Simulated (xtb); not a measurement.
**GFN2-xTB run of C3H10GeO3 (GeH(OMe)3)**

Wanted: a structure relaxation of C3H10GeO3 (GeH(OMe)3). 

The calculation is run with xtb 6.7.1.

2 further runs of the same task are left out: 2 set aside as unsound or not needed.

## Step 1: The system as given

C3H10GeO3 has 17 atoms, charge 0, and is taken as a singlet. As SMILES, `[H][Ge]([O]C)([O]C)[O]C`. All atoms were displaced at random from a relaxed shape. The run starts from this shape.

Bond lengths: Ge1–O3 1.786 Å, O3–C4 1.467 Å, Ge1–O8 1.870 Å, O8–C9 1.458 Å, Ge1–O13 1.689 Å, O13–C14 1.330 Å, Ge1–H2 1.432 Å, C4–H5 1.039 Å, C4–H6 1.151 Å, C4–H7 1.016 Å, C9–H10 0.974 Å, C9–H11 1.157 Å, C9–H12 1.118 Å, C14–H15 1.163 Å, C14–H16 1.074 Å, C14–H17 1.200 Å. Some angles: Ge1–O3–C4 114.7°, O3–Ge1–O8 100.5°, O3–Ge1–O13 111.5°, O8–Ge1–O13 102.9°, Ge1–O8–C9 122.4°, Ge1–O13–C14 130.8°, H2–Ge1–O3 114.5°, H2–Ge1–O8 107.7°, H2–Ge1–O13 117.5°, O3–C4–H5 114.3°.

## Step 2: A structure relaxation at GFN2-xTB

Contents of detailed.inp:

```
$opt
   engine=lbfgs
$end
```

Contents of start.xyz:

```xyz
17
start
Ge     0.02553000    -0.08980000     0.54564000
H      0.07657000     0.09843000     1.96454000
O      1.61813000    -0.06272000    -0.26324000
C      2.37230000    -1.31801000    -0.17319000
H      2.83012000    -1.47682000     0.74603000
H      3.29173000    -0.99489000    -0.78595000
H      1.99082000    -2.06793000    -0.74259000
O     -0.76168000     1.43288000    -0.20183000
C     -0.09169000     2.72743000    -0.22400000
H     -0.07902000     3.08968000     0.67969000
H     -0.87834000     3.31281000    -0.83890000
H      0.89148000     2.64631000    -0.75019000
O     -0.94487000    -1.34177000    -0.04190000
C     -2.26383000    -1.51016000    -0.00386000
H     -2.75483000    -1.59727000     1.04646000
H     -2.55309000    -2.38673000    -0.55222000
H     -2.80830000    -0.57545000    -0.52307000
```

Run with:

```console
xtb start.xyz --gfn 2 --input detailed.inp -o tight | tee out.txt
```

Output:

```text
* xtb version 6.7.1
[...]
          :  # basis functions                  44          :
[...]
          :  # electrons                        44          :
[...]
          :  Hamiltonian                  GFN2-xTB          :
[...]
          :  net charge                          0          :
          :  unpaired electrons                  0          :
[...]
   *** convergence criteria satisfied after 12 iterations ***
[...]
   *** GEOMETRY OPTIMIZATION CONVERGED AFTER 16 CYCLES ***
[...]
   *** convergence criteria satisfied after 3 iterations ***
[...]
         ::                     SUMMARY                     ::
         :::::::::::::::::::::::::::::::::::::::::::::::::::::
         :: total energy             -25.679603565820 Eh    ::
         :: gradient norm              0.000488869284 Eh/a0 ::
         :: HOMO-LUMO gap              7.515962294152 eV    ::
         ::.................................................::
         :: SCC energy               -25.869803690592 Eh    ::
         :: -> isotropic ES            0.049585026337 Eh    ::
         :: -> anisotropic ES         -0.001276168517 Eh    ::
         :: -> anisotropic XC          0.004495221055 Eh    ::
         :: -> dispersion             -0.009758425401 Eh    ::
         :: repulsion energy           0.190200124772 Eh    ::
         :: add. restraining           0.000000000000 Eh    ::
         :: total charge              -0.000000000000 e     ::
         :::::::::::::::::::::::::::::::::::::::::::::::::::::
[...]
        22        2.0000           -0.4170013             -11.3472 (HOMO)
        23                         -0.1407948              -3.8312 (LUMO)
[...]
     #   Z          covCN         q      C6AA      α(0)
     1  32 Ge       3.412     0.408   169.444    23.682
     2   1 H        0.934     0.025     2.651     2.546
     3   8 O        1.630    -0.335    19.650     5.983
     4   6 C        3.667     0.041    20.130     6.433
     5   1 H        0.924     0.040     2.453     2.449
     6   1 H        0.924     0.059     2.216     2.328
     7   1 H        0.924     0.052     2.298     2.370
     8   8 O        1.630    -0.335    19.653     5.984
     9   6 C        3.667     0.041    20.131     6.433
    10   1 H        0.924     0.040     2.452     2.449
    11   1 H        0.924     0.059     2.215     2.327
    12   1 H        0.925     0.052     2.298     2.371
    13   8 O        1.630    -0.336    19.654     5.984
    14   6 C        3.667     0.041    20.130     6.433
[...]
     #   Z sym  total        # sym  WBO       # sym  WBO       # sym  WBO
 ---------------------------------------------------------------------------
     1  32 Ge   4.116 --     3 O    1.104     8 O    1.104    13 O    1.103
                             2 H    0.747
     2   1 H    0.999 --     1 Ge   0.747
     3   8 O    2.290 --     1 Ge   1.104     4 C    0.969
     4   6 C    3.939 --     5 H    0.985     7 H    0.984     6 H    0.979
                             3 O    0.969
     5   1 H    0.998 --     4 C    0.985
     6   1 H    0.996 --     4 C    0.979
     7   1 H    0.997 --     4 C    0.984
     8   8 O    2.289 --     1 Ge   1.104     9 C    0.969
     9   6 C    3.939 --    10 H    0.985    12 H    0.984    11 H    0.979
                             8 O    0.969
    10   1 H    0.998 --     9 C    0.985
[...]
molecular dipole:
                 x           y           z       tot (Debye)
 q only:        0.024       0.013       0.453
   full:        0.026       0.014       0.501       1.275
molecular quadrupole (traceless):
[...]
          | TOTAL ENERGY              -25.679603565820 Eh   |
          | GRADIENT NORM               0.000488869284 Eh/α |
          | HOMO-LUMO GAP               7.515962294152 eV   |
           -------------------------------------------------
[...]
```

Standard error:

```text
normal termination of xtb
```

It also wrote xtbopt.xyz:

```text
17
 energy: -25.679603565820 gnorm: 0.000488869284 xtb: 6.7.1
Ge           0.01550611405376        0.01170621200469        0.50251114161407
H            0.07438131727752        0.05962259598882        2.01744585905035
O            1.60490771205625       -0.11842782807775       -0.19805098241138
C            2.43853407891414       -1.26494011301202       -0.22664849589165
H            2.80804017961399       -1.50640864890717        0.77171391432247
H            3.28124004664073       -1.02037883746381       -0.87484497351583
H            1.90824801252919       -2.12855654744882       -0.62880267001802
O           -0.72342852607594        1.44549718764146       -0.15687738990505
C           -0.14373135703896        2.73496767681715       -0.26640767053713
H           -0.04265330552590        3.20314577649584        0.71462155881659
H           -0.82025004778511        3.32864250748645       -0.88260206835645
H            0.83617089230845        2.68878669441012       -0.74180916229641
O           -0.91066644150294       -1.35377706549807       -0.05980945178453
C           -2.31952559853513       -1.50687495779376       -0.02287883537663
H           -2.67180384853297       -1.64550921246900        1.00111148204782
H           -2.55105745191828       -2.39777896996881       -0.60847274883411
H           -2.82288480564115       -0.64372495750349       -0.45877548199642
```

Wall time 0.4 s (1 thread of Intel Xeon at 2.50GHz (Skylake/Cascade Lake), shared host).

Steps, from the record of the run:

```tsv
step	energy from the first frame kept (eV)
0	0.0000
1	-1.1801
2	-1.4500
3	-1.4766
4	-1.4836
5	-1.4845
6	-1.4851
7	-1.4854
8	-1.4856
9	-1.4857
10	-1.4857
11	-1.4858
12	-1.4859
13	-1.4859
14	-1.4860
15	-1.4860
16	-1.4860
17	-1.4860
```

After the run. Bond lengths: Ge1–O3 1.742 Å, O3–C4 1.418 Å, Ge1–O8 1.743 Å, O8–C9 1.418 Å, Ge1–O13 1.743 Å, O13–C14 1.418 Å, Ge1–H2 1.517 Å, C4–H5 1.092 Å, C4–H6 1.091 Å, C4–H7 1.090 Å, C9–H10 1.092 Å, C9–H11 1.091 Å, C9–H12 1.090 Å, C14–H15 1.092 Å, C14–H16 1.091 Å, C14–H17 1.090 Å. Some angles: Ge1–O3–C4 127.2°, O3–Ge1–O8 107.2°, O3–Ge1–O13 107.3°, O8–Ge1–O13 107.3°, Ge1–O8–C9 127.2°, Ge1–O13–C14 127.2°, H2–Ge1–O3 111.6°, H2–Ge1–O8 111.6°, H2–Ge1–O13 111.6°, O3–C4–H5 111.1°.

## Step 3: Summary of results

Level: GFN2-xTB.

| quantity | value |
| --- | --- |
| total energy at the end | -25.67960 Eh |
| dipole moment | 1.27 D |
| HOMO energy | -11.35 eV |
| LUMO energy | -3.83 eV |
| HOMO–LUMO gap | 7.52 eV |
| dispersion energy | -25.62 kJ/mol |
| mean polarisability (D4 model) | 84.9 bohr³ |

In words: At the final geometry: Bond lengths: Ge1–O3 1.742 Å, O3–C4 1.418 Å, Ge1–O8 1.743 Å, O8–C9 1.418 Å, Ge1–O13 1.743 Å, O13–C14 1.418 Å, Ge1–H2 1.517 Å, C4–H5 1.092 Å, C4–H6 1.091 Å, C4–H7 1.090 Å, C9–H10 1.092 Å, C9–H11 1.091 Å, C9–H12 1.090 Å, C14–H15 1.092 Å, C14–H16 1.091 Å, C14–H17 1.090 Å. Some angles: Ge1–O3–C4 127.2°, O3–Ge1–O8 107.2°, O3–Ge1–O13 107.3°, O8–Ge1–O13 107.3°, Ge1–O8–C9 127.2°, Ge1–O13–C14 127.2°, H2–Ge1–O3 111.6°, H2–Ge1–O8 111.6°, H2–Ge1–O13 111.6°, O3–C4–H5 111.1°. 
